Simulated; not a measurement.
# VSb (zincblende): from the first guess to the electronic structure

Aim: bring VSb (zincblende) to zero pressure, then compute its bands, density of states and charges. This structure was made by substitution into a known type, so it needn't be the compound's stable form.

Computed with an electronic-structure code (DFT PBEsol, scalar-relativistic, plane waves, PAW, unless a step's input says otherwise).

## (1) The starting structure

The structure is cubic, space group F-43m (No. 216). Conventional cell: a = 5.370 Å, b = 5.370 Å, c = 5.370 Å, α = 90.00°, β = 90.00°, γ = 90.00°. V (site symmetry -43m) has 4 Sb at 2.33 Å as nearest neighbours. Sb (site symmetry -43m) has 4 V at 2.33 Å as nearest neighbours.

Coordinates:

```
CELL_PARAMETERS angstrom
0.00000 2.68492 2.68492
2.68492 0.00000 2.68492
2.68492 2.68492 0.00000
ATOMIC_POSITIONS crystal
V 0.00000 0.00000 0.00000
Sb 0.25000 0.25000 0.25000
```

The moments start at V 1.00 μB.

## (2) The first run

Input file input.yaml:

```yaml
crystal:
  lattice:
    - [0.0, 2.6849181984, 2.6849181984]
    - [2.6849181984, 0.0, 2.6849181984]
    - [2.6849181984, 2.6849181984, 0.0]
  atoms:
    - { symbol: V, position: [0.0, 0.0, 0.0], spin: 1.0 }
    - { symbol: Sb, position: [0.25, 0.25, 0.25] }
basis:
  ecutwfc: 420
  ecutrho_ratio: 4
kpoints:
  mp_grid: { grid: [10, 10, 10] }
hamiltonian:
  xc: pbesol
scf:
  occupations: { method: gaussian, width: 0.05 }
output:
  forces: true
  stress: true
  eigenvalues: true
  populations: true
magnetization:
  spin_polarized: true
```

Launch:

```
dft run input.yaml --threads 4 --pin off --max-ram 4096MiB --backend cpu --events-out ev --progress --plain --runs-dir out
```

What it wrote:

```text
Warning: RAYON_NUM_THREADS=4 ignored (pool sized by the plan → 4); use --threads N
Engine: dft, aarch64-unknown-linux-gnu
Pseudopotentials: kind: paw
Pseudopotential: V, paw, valence charge 13, recommended cutoff 420 eV (normal), V.paw
Pseudopotential: Sb, paw, valence charge 15, recommended cutoff 420 eV (normal), Sb.paw
Functional definition: PBEsol
  exchange = pbesol_x
  correlation = pbesol_c
Crystal: 2 atoms, lattice volume = 38.710 Å³
Basis set: ecut = 420 eV, 749 PW (Γ), exchange–correlation on 54×54×54 points (8 copies of the dense FFT grid, shifted against one another)
Bands: 19, of which v1, the nominal top of the filled ones, is band 14 counted from 1 (13 counted from 0)
Symmetry: 24 space group operations
Space group: F-43m (ITA 216), of the structure as read, at distance tolerance 3.4e-5 Å
Magnetic group: BNS 216.74 (UNI 1576), of the structure as read, at distance tolerance 3.4e-5 Å
k-points: 47 of 1000 (time reversal used)
Non-local potential: V, projectors of the file, l = 0: 3, l = 1: 2, l = 2: 3, l = 3: 1
Non-local potential: Sb, projectors of the file, l = 0: 2, l = 1: 2, l = 2: 2, l = 3: 2
PAW form: soft (Blöchl's): semilocal exchange-correlation on the pseudo side does not see the compensation charge
PAW frozen core: V, regenerated for the run's functional, and the local potential with it (the file was generated under x = pbe(κ = 0.804, μ = 0.2195149727645171), c = pbe(β = 0.06672455060314922))
PAW frozen core: Sb, regenerated for the run's functional, and the local potential with it (the file was generated under x = pbe(κ = 0.804, μ = 0.2195149727645171), c = pbe(β = 0.06672455060314922))
PAW one-centre angular grid: V, 590 points (default); XC on 64 Gauss nodes
PAW one-centre angular grid: Sb, 590 points (default); XC on 64 Gauss nodes
Initial density: superposition of atomic densities (chi_scale 0.1, normalization cell)
Starting moments: Σ|m| = 1 μB on 1 of 2 sites
Initial wavefunctions: pseudopotential atomic-orbital guess
Functional: x = pbesol(κ = 0.804, μ = 0.12345679012345678), c = pbesol(β = 0.046)
iter 1 solved again at ethr=1.99e-3 eV; its pass at ethr=3.10e-3 eV (dr2=5.58e-1 eV) is discarded
SCF iter   1: F=—  HF=-9289.158371 eV  |F-HF|=—  |Δ(HF+E_count)|=         —  Δρ=2.86e-2 (↑2.86e-2 ↓2.04e-2)  dr2=5.61e-1  dr2_m=4.87e-2  M=0.720 μB ∫|m|=0.775 μB  β_m=0.30  ethr=1.99e-3  ⟨swp⟩=1.0  Hψ=10704  notcnv=0
Mixer restart at iter 1: flushing history
preconditioner: auto → Kerker (q_TF=auto, 2.585 Å⁻¹)  [metal: Δε(μ)=0.023 eV  Ē_g=7.136 eV  σ=0.050 eV  W_gap=0.26  n_scr=14 (ndim 8)  ℏωp=18.9 eV  f_vac=0.000  D(μ)=3.25/eV (n_scr^D=50)]
spin=Collinear: Kerker preconditioning applied to the charge; magnetization (m = ρ↑ − ρ↓) channel mixes plain (no charge-response kernel on spin).
SCF iter   2: F=—  HF=-9289.101978 eV  |F-HF|=—  |Δ(HF+E_count)|=   5.64e-2  Δρ=1.85e-2 (↑1.82e-2 ↓1.85e-2)  dr2=2.41e-1  dr2_m=5.24e-2  M=1.119 μB ∫|m|=1.194 μB  β_m=0.35  ethr=1.99e-3  ⟨swp⟩=2.0  Hψ=2232  notcnv=0
SCF iter   3: F=—  HF=-9289.430109 eV  |F-HF|=—  |Δ(HF+E_count)|=   3.28e-1  Δρ=2.89e-2 (↑2.89e-2 ↓1.73e-2)  dr2=2.76e-1  dr2_m=1.47e-1  M=1.404 μB ∫|m|=1.497 μB  β_m=0.11  ethr=8.60e-4  ⟨swp⟩=2.0  Hψ=2257  notcnv=0  defer=3
SCF iter   4: F=—  HF=-9289.523282 eV  |F-HF|=—  |Δ(HF+E_count)|=   9.32e-2  Δρ=1.34e-2 (↑1.20e-2 ↓1.34e-2)  dr2=1.63e-1  dr2_m=1.40e-2  M=1.177 μB ∫|m|=1.267 μB  β_m=0.45  ethr=8.60e-4  ⟨swp⟩=2.0  Hψ=2348  notcnv=0  defer=4
SCF iter   5: F=—  HF=-9290.037848 eV  |F-HF|=—  |Δ(HF+E_count)|=         —  Δρ=9.61e-3 (↑9.61e-3 ↓3.23e-3)  dr2=5.86e-2  dr2_m=1.06e-2  M=1.498 μB ∫|m|=1.632 μB  β_m=0.51  ethr=5.82e-4  ⟨swp⟩=2.6  Hψ=3498  notcnv=0  defer=33
Mixer restart at iter 5: flushing history
SCF iter   6: F=—  HF=-9290.052465 eV  |F-HF|=—  |Δ(HF+E_count)|=   1.46e-2  Δρ=4.05e-3 (↑4.05e-3 ↓2.39e-3)  dr2=2.01e-2  dr2_m=1.54e-3  M=1.493 μB ∫|m|=1.629 μB  β_m=0.70  ethr=2.09e-4  ⟨swp⟩=2.0  Hψ=2555  notcnv=0  defer=43
SCF iter   7: F=—  HF=-9290.051777 eV  |F-HF|=—  |Δ(HF+E_count)|=   6.88e-4  Δρ=1.67e-3 (↑1.67e-3 ↓1.05e-3)  dr2=4.76e-3  dr2_m=1.66e-4  M=1.506 μB ∫|m|=1.645 μB  β_m=0.81  ethr=7.20e-5  ⟨swp⟩=2.0  Hψ=2449  notcnv=0  defer=43
SCF iter   8: F=—  HF=-9290.050246 eV  |F-HF|=—  |Δ(HF+E_count)|=   1.53e-3  Δρ=2.26e-3 (↑2.26e-3 ↓5.86e-4)  dr2=1.66e-3  dr2_m=6.14e-4  M=1.488 μB ∫|m|=1.626 μB  β_m=0.90  ethr=1.70e-5  ⟨swp⟩=2.0  Hψ=2659  notcnv=0  defer=44
SCF iter   9: F=—  HF=-9290.050829 eV  |F-HF|=—  |Δ(HF+E_count)|=   5.83e-4  Δρ=6.12e-4 (↑6.12e-4 ↓1.69e-4)  dr2=2.45e-4  dr2_m=3.65e-5  M=1.491 μB ∫|m|=1.628 μB  β_m=0.87  ethr=5.92e-6  ⟨swp⟩=2.5  Hψ=3339  notcnv=0  defer=43
SCF iter  10: F=—  HF=-9290.050830 eV  |F-HF|=—  |Δ(HF+E_count)|=   1.14e-6  Δρ=2.23e-4 (↑2.23e-4 ↓6.17e-5)  dr2=4.23e-5  dr2_m=3.44e-6  M=1.488 μB ∫|m|=1.625 μB  β_m=0.93  ethr=8.75e-7  ⟨swp⟩=1.1  Hψ=1888  notcnv=0  defer=43
SCF iter  11: F=—  HF=-9290.050826 eV  |F-HF|=—  |Δ(HF+E_count)|=   4.08e-6  Δρ=1.45e-4 (↑1.45e-4 ↓2.93e-5)  dr2=1.09e-5  dr2_m=2.19e-6  M=1.487 μB ∫|m|=1.624 μB  β_m=0.84  ethr=1.51e-7  ⟨swp⟩=1.4  Hψ=1852  notcnv=0  defer=43
SCF iter  12: F=—  HF=-9290.050824 eV  |F-HF|=—  |Δ(HF+E_count)|=   1.37e-6  Δρ=3.50e-5 (↑3.50e-5 ↓1.10e-5)  dr2=4.44e-7  dr2_m=1.72e-7  M=1.486 μB ∫|m|=1.624 μB  β_m=0.90  ethr=3.89e-8  ⟨swp⟩=2.0  Hψ=2085  notcnv=0  defer=43
SCF iter  13: F=—  HF=-9290.050824 eV  |F-HF|=—  |Δ(HF+E_count)|=   2.71e-8  Δρ=5.59e-6 (↑5.59e-6 ↓2.55e-6)  dr2=2.26e-8  dr2_m=2.88e-9  M=1.486 μB ∫|m|=1.623 μB  β_m=0.95  ethr=1.58e-9  ⟨swp⟩=2.0  Hψ=2232  notcnv=0  defer=43
SCF iter  14: F=-9290.050824 eV  HF=-9290.050824 eV  |F-HF|=4.71e-9  |Δ(HF+E_count)|=   5.80e-9  Δρ=2.69e-6 (↑2.69e-6 ↓7.95e-7)  dr2=6.10e-9  dr2_m=4.32e-10  M=1.486 μB ∫|m|=1.623 μB  ethr=8.05e-11  ⟨swp⟩=4.1  Hψ=5983  notcnv=0
SCF 1 converged in 14 iterations: F = -9290.050824 eV  dr2 = 6.10e-9
SCF converged after 14 iterations
Magnetization: 1.4863 μB (14.7432 up, 13.2568 down)
Absolute magnetization: 1.6252 μB (∫|ρ↑−ρ↓|, with the PAW one-centre terms)
Spin contamination: 0.0237 ħ² per cell (⟨S²⟩ above its minimum at these occupations)
Per-site moments (μB) at R_I (Å): [(1.2503827236123057, 0.9591480388452384), (-0.02683942597313433, 0.9591480388452384)]
Free energy (F): -9290.050824 eV
Harris-Foulkes:  -9290.050824 eV  (|F-HF|=4.71e-9)
Internal energy: -9290.044288 eV  (E = F + TS)
E sigma→0 (E₀):  -9290.047556 eV
Entropy (-TS):   -0.006537 eV (-3.268 meV/atom)
Fermi energy:    13.403617 eV
--- Per-component energies (eV) ---
  E_band       = -296.331839
  E_kinetic    = 557.695926
  E_local      = -2730.737148  (includes V_loc(G=0)·N_el)
  E_nonlocal   = 329.188723
  E_hartree    = 1257.752598
  E_xc         = -270.228599
  E_vxc        = -265.816744  (∫ρ·V_xc dr)
  E_paw        = -5592.807996  (= ΣΔE_a)
  E_vpaw       = -702.165001  (= ΣTr[D̂ρ^β])
  E_aug_tail   = 0.000271  (compensation charges beyond the density's cutoff)
  E_ewald      = -2841.389599
  E_core_change = 0.481536  (= ΣΔE_core)
  E_smearing   = -0.006537  (= −TS)
  E_closure    = 0.000000  (closes the sum)
  Σ components = -9290.050824   (vs F -9290.050824, Δ=0.00e0)
--- Forces (eV/Å), atoms counted from 1 ---
  atom   1  V      0.00000000    -0.00000000     0.00000000
  atom   2  Sb     0.00000000    -0.00000000    -0.00000000
  max |Σ_I F_I| component: 3.52e-16 eV/Å
--- Stress (GPa, compression-positive) ---
       45.079174       0.000000      -0.000000
       -0.000000      45.079174      -0.000000
       -0.000000       0.000000      45.079174
  P = ⅓ Tr σ = 45.0792 GPa (450.792 kbar)
--- Band table (eV; the first three rows and the last of 94) ---
  k-point 0 ↑: bands = ["-50.5667", "-24.6936", "-24.6936", "-24.6936", "-14.9199", "-14.9199", "-14.9199", "-14.9077", "-14.9077", "1.7334", "10.7791", "10.7791", "10.7791", "13.1081", "13.1081", "19.6245", "20.1896", "20.1896", "20.1896"]
  k-point 1 ↑: bands = ["-50.5665", "-24.6943", "-24.6933", "-24.6933", "-14.9252", "-14.9236", "-14.9236", "-14.9044", "-14.9044", "1.8734", "10.5731", "10.8243", "10.8243", "13.0739", "13.0739", "18.5353", "19.7581", "19.7581", "20.1621"]
  k-point 2 ↑: bands = ["-50.5658", "-24.6962", "-24.6925", "-24.6925", "-14.9389", "-14.9287", "-14.9287", "-14.9002", "-14.9002", "2.2730", "10.0377", "10.9267", "10.9267", "13.0297", "13.0297", "16.7077", "18.9984", "18.9984", "20.3170"]
  k-point 46 ↓: bands = ["-49.2226", "-23.3786", "-23.3713", "-23.3661", "-14.9758", "-14.9558", "-14.9510", "-14.9025", "-14.8967", "4.5749", "9.3778", "10.7385", "11.6977", "13.1226", "14.4527", "14.9569", "15.3472", "16.4120", "21.9441"]
--- Löwdin populations: 2 sites ---
  site symbol       q [e]    m [muB]
     0      V     12.7631     1.6483
     1     Sb     15.1024    -0.1882
  spilling = 0.004802 (of n_electrons = 28.000000)
```

Run time: 6.7 s. Hardware: 4 threads of Arm Neoverse N1, shared host; peak memory 0.45 GiB.

This gives: volume 19.355 Å³/atom, pressure 45.08 GPa, metallic, moments in the atoms' spheres V 1.25 μB.

## (3) Next volume: 21.678 Å³/atom

Input file input.yaml:

```yaml
crystal:
  lattice:
    - [0.0, 2.7882843818, 2.7882843818]
    - [2.7882843818, 0.0, 2.7882843818]
    - [2.7882843818, 2.7882843818, 0.0]
  atoms:
    - { symbol: V, position: [0.0, 0.0, 0.0], spin: 1.38 }
    - { symbol: Sb, position: [0.25, 0.25, 0.25] }
basis:
  ecutwfc: 420
  ecutrho_ratio: 4
kpoints:
  mp_grid: { grid: [10, 10, 10] }
hamiltonian:
  xc: pbesol
scf:
  occupations: { method: gaussian, width: 0.05 }
output:
  forces: true
  stress: true
  eigenvalues: true
  populations: true
magnetization:
  spin_polarized: true
```

Launch:

```
dft run input.yaml --threads 4 --pin off --max-ram 4096MiB --backend cpu --events-out ev --progress --plain --runs-dir out
```

What it wrote:

```text
Warning: RAYON_NUM_THREADS=4 ignored (pool sized by the plan → 4); use --threads N
[... 7 set-up lines as earlier in the session ...]
Crystal: 2 atoms, lattice volume = 43.355 Å³
Basis set: ecut = 420 eV, 869 PW (Γ), exchange–correlation on 54×54×54 points (8 copies of the dense FFT grid, shifted against one another)
Bands: 19, of which v1, the nominal top of the filled ones, is band 14 counted from 1 (13 counted from 0)
[... 1 set-up line as earlier in the session ...]
Space group: F-43m (ITA 216), of the structure as read, at distance tolerance 3.5e-5 Å
Magnetic group: BNS 216.74 (UNI 1576), of the structure as read, at distance tolerance 3.5e-5 Å
k-points: 47 of 1000 (time reversal used)
[... 8 set-up lines as earlier in the session ...]
Starting moments: Σ|m| = 1.38 μB on 1 of 2 sites
[... 2 set-up lines as earlier in the session ...]
iter 1 solved again at ethr=1.87e-3 eV; its pass at ethr=3.10e-3 eV (dr2=5.24e-1 eV) is discarded
SCF iter   1: F=—  HF=-9290.473691 eV  |F-HF|=—  |Δ(HF+E_count)|=         —  Δρ=2.23e-2 (↑1.86e-2 ↓2.23e-2)  dr2=5.27e-1  dr2_m=2.00e-2  M=1.420 μB ∫|m|=1.515 μB  β_m=0.30  ethr=1.87e-3  ⟨swp⟩=1.0  Hψ=10679  notcnv=0
Mixer restart at iter 1: flushing history
preconditioner: auto → Kerker (q_TF=auto, 2.537 Å⁻¹)  [metal: Δε(μ)=0.004 eV  Ē_g=6.682 eV  σ=0.050 eV  W_gap=0.04  n_scr=14 (ndim 8)  ℏωp=17.8 eV  f_vac=0.000  D(μ)=6.18/eV (n_scr^D=112)]
spin=Collinear: Kerker preconditioning applied to the charge; magnetization (m = ρ↑ − ρ↓) channel mixes plain (no charge-response kernel on spin).
SCF iter   2: F=—  HF=-9290.429697 eV  |F-HF|=—  |Δ(HF+E_count)|=   4.40e-2  Δρ=1.97e-2 (↑1.97e-2 ↓1.85e-2)  dr2=2.73e-1  dr2_m=7.92e-2  M=1.663 μB ∫|m|=1.790 μB  β_m=0.52  ethr=1.87e-3  ⟨swp⟩=2.0  Hψ=2223  notcnv=0
SCF iter   3: F=—  HF=-9290.758896 eV  |F-HF|=—  |Δ(HF+E_count)|=   3.29e-1  Δρ=2.68e-2 (↑2.68e-2 ↓1.27e-2)  dr2=3.15e-1  dr2_m=1.23e-1  M=1.899 μB ∫|m|=2.070 μB  β_m=0.27  ethr=9.74e-4  ⟨swp⟩=2.0  Hψ=2321  notcnv=0
SCF iter   4: F=—  HF=-9290.955962 eV  |F-HF|=—  |Δ(HF+E_count)|=   1.97e-1  Δρ=1.00e-2 (↑1.00e-2 ↓9.98e-3)  dr2=1.07e-1  dr2_m=1.79e-2  M=1.862 μB ∫|m|=2.033 μB  β_m=0.63  ethr=9.74e-4  ⟨swp⟩=2.3  Hψ=2747  notcnv=0
SCF iter   5: F=—  HF=-9291.046072 eV  |F-HF|=—  |Δ(HF+E_count)|=         —  Δρ=1.12e-2 (↑1.12e-2 ↓6.71e-3)  dr2=1.13e-2  dr2_m=3.06e-2  M=1.927 μB ∫|m|=2.156 μB  β_m=0.66  ethr=3.83e-4  ⟨swp⟩=2.9  Hψ=3582  notcnv=0  defer=36
Mixer restart at iter 5: flushing history
SCF iter   6: F=—  HF=-9291.054990 eV  |F-HF|=—  |Δ(HF+E_count)|=   8.92e-3  Δρ=4.42e-3 (↑4.42e-3 ↓2.57e-3)  dr2=3.00e-3  dr2_m=4.54e-3  M=1.913 μB ∫|m|=2.135 μB  β_m=0.83  ethr=4.03e-5  ⟨swp⟩=2.1  Hψ=2831  notcnv=0  defer=42
SCF iter   7: F=—  HF=-9291.056178 eV  |F-HF|=—  |Δ(HF+E_count)|=   1.19e-3  Δρ=3.05e-4 (↑2.78e-4 ↓3.05e-4)  dr2=1.16e-4  dr2_m=1.03e-5  M=1.909 μB ∫|m|=2.123 μB  β_m=0.90  ethr=1.07e-5  ⟨swp⟩=2.0  Hψ=2436  notcnv=0  defer=42
SCF iter   8: F=—  HF=-9291.056268 eV  |F-HF|=—  |Δ(HF+E_count)|=   8.99e-5  Δρ=4.24e-4 (↑4.24e-4 ↓1.84e-4)  dr2=1.40e-4  dr2_m=6.77e-6  M=1.910 μB ∫|m|=2.124 μB  β_m=0.90  ethr=4.13e-7  ⟨swp⟩=2.0  Hψ=3109  notcnv=0  defer=42
SCF iter   9: F=—  HF=-9291.056294 eV  |F-HF|=—  |Δ(HF+E_count)|=   2.58e-5  Δρ=9.33e-5 (↑5.99e-5 ↓9.33e-5)  dr2=1.45e-5  dr2_m=2.34e-7  M=1.909 μB ∫|m|=2.124 μB  β_m=0.95  ethr=4.13e-7  ⟨swp⟩=2.0  Hψ=3011  notcnv=0  defer=42
SCF iter  10: F=—  HF=-9291.056295 eV  |F-HF|=—  |Δ(HF+E_count)|=   7.25e-7  Δρ=2.50e-5 (↑2.50e-5 ↓2.21e-5)  dr2=1.08e-6  dr2_m=8.86e-8  M=1.909 μB ∫|m|=2.123 μB  β_m=0.97  ethr=5.19e-8  ⟨swp⟩=2.0  Hψ=2174  notcnv=0  defer=42
SCF iter  11: F=—  HF=-9291.056295 eV  |F-HF|=—  |Δ(HF+E_count)|=   1.08e-7  Δρ=2.98e-5 (↑2.98e-5 ↓7.57e-6)  dr2=4.42e-7  dr2_m=1.01e-7  M=1.909 μB ∫|m|=2.123 μB  β_m=0.99  ethr=3.85e-9  ⟨swp⟩=2.0  Hψ=2259  notcnv=0  defer=42
SCF iter  12: F=—  HF=-9291.056295 eV  |F-HF|=—  |Δ(HF+E_count)|=   4.48e-8  Δρ=3.42e-6 (↑3.42e-6 ↓2.22e-6)  dr2=1.81e-8  dr2_m=2.91e-10  M=1.909 μB ∫|m|=2.123 μB  β_m=0.99  ethr=1.58e-9  ⟨swp⟩=2.0  Hψ=2142  notcnv=0  defer=42
SCF iter  13: F=-9291.056295 eV  HF=-9291.056295 eV  |F-HF|=3.35e-10  |Δ(HF+E_count)|=   2.40e-9  Δρ=6.14e-7 (↑5.79e-7 ↓6.14e-7)  dr2=5.88e-10  dr2_m=6.09e-12  M=1.909 μB ∫|m|=2.123 μB  ethr=6.45e-11  ⟨swp⟩=4.0  Hψ=6133  notcnv=0
SCF 1 converged in 13 iterations: F = -9291.056295 eV  dr2 = 5.88e-10
SCF converged after 13 iterations
Magnetization: 1.9092 μB (14.9546 up, 13.0454 down)
Absolute magnetization: 2.1259 μB (∫|ρ↑−ρ↓|, with the PAW one-centre terms)
Spin contamination: 0.0403 ħ² per cell (⟨S²⟩ above its minimum at these occupations)
Per-site moments (μB) at R_I (Å): [(1.6342557902995216, 0.996074106890853), (-0.05064998488691571, 0.996074106890853)]
Free energy (F): -9291.056295 eV
Harris-Foulkes:  -9291.056295 eV  (|F-HF|=3.35e-10)
Internal energy: -9291.053438 eV  (E = F + TS)
E sigma→0 (E₀):  -9291.054866 eV
Entropy (-TS):   -0.002857 eV (-1.428 meV/atom)
Fermi energy:    11.527887 eV
--- Per-component energies (eV) ---
  E_band       = -343.276899
  E_kinetic    = 552.435535
  E_local      = -2891.827035  (includes V_loc(G=0)·N_el)
  E_nonlocal   = 328.206606
  E_hartree    = 1316.147755
  E_xc         = -268.356785
  E_vxc        = -263.351639  (∫ρ·V_xc dr)
  E_paw        = -5592.086586  (= ΣΔE_a)
  E_vpaw       = -701.036868  (= ΣTr[D̂ρ^β])
  E_aug_tail   = 0.000256  (compensation charges beyond the density's cutoff)
  E_ewald      = -2736.054720
  E_core_change = 0.481536  (= ΣΔE_core)
  E_smearing   = -0.002857  (= −TS)
  E_closure    = -0.000000  (closes the sum)
  Σ components = -9291.056295   (vs F -9291.056295, Δ=0.00e0)
--- Forces (eV/Å), atoms counted from 1 ---
  atom   1  V      0.00000000    -0.00000000     0.00000000
  atom   2  Sb     0.00000000    -0.00000000     0.00000000
  max |Σ_I F_I| component: 3.42e-16 eV/Å
--- Stress (GPa, compression-positive) ---
       25.663599      -0.000000      -0.000000
       -0.000000      25.663599       0.000000
       -0.000000       0.000000      25.663599
  P = ⅓ Tr σ = 25.6636 GPa (256.636 kbar)
--- Band table (eV; the first three rows and the last of 94) ---
  k-point 0 ↑: bands = ["-52.5806", "-26.6534", "-26.6534", "-26.6534", "-16.5654", "-16.5654", "-16.5654", "-16.5418", "-16.5418", "0.4738", "9.1306", "9.1306", "9.1306", "11.2389", "11.2389", "16.9696", "17.4754", "17.4754", "17.4754"]
  k-point 1 ↑: bands = ["-52.5804", "-26.6541", "-26.6533", "-26.6533", "-16.5681", "-16.5663", "-16.5663", "-16.5409", "-16.5409", "0.5954", "8.9400", "9.1689", "9.1689", "11.2128", "11.2128", "15.9858", "17.0915", "17.0915", "17.5287"]
  k-point 2 ↑: bands = ["-52.5801", "-26.6558", "-26.6531", "-26.6531", "-16.5755", "-16.5680", "-16.5680", "-16.5391", "-16.5391", "0.9412", "8.4438", "9.2572", "9.2572", "11.1800", "11.1800", "14.3566", "16.4014", "16.4014", "17.7460"]
  k-point 46 ↓: bands = ["-50.8639", "-24.9627", "-24.9587", "-24.9553", "-16.6059", "-16.5928", "-16.5870", "-16.5519", "-16.5493", "2.8767", "7.9984", "9.0742", "10.0215", "11.6272", "12.8335", "13.3147", "13.6619", "14.5684", "19.5184"]
--- Löwdin populations: 2 sites ---
  site symbol       q [e]    m [muB]
     0      V     12.6263     2.1336
     1     Sb     15.2588    -0.2706
  spilling = 0.004104 (of n_electrons = 28.000000)
```

Run time: 7 s. Hardware: 4 threads of Arm Neoverse N1, shared host; peak memory 0.47 GiB.

Read off: volume 21.678 Å³/atom, pressure 25.66 GPa, metallic, moments in the atoms' spheres V 1.63; Sb -0.05 μB.

(Part 1 of 4 ends here.)
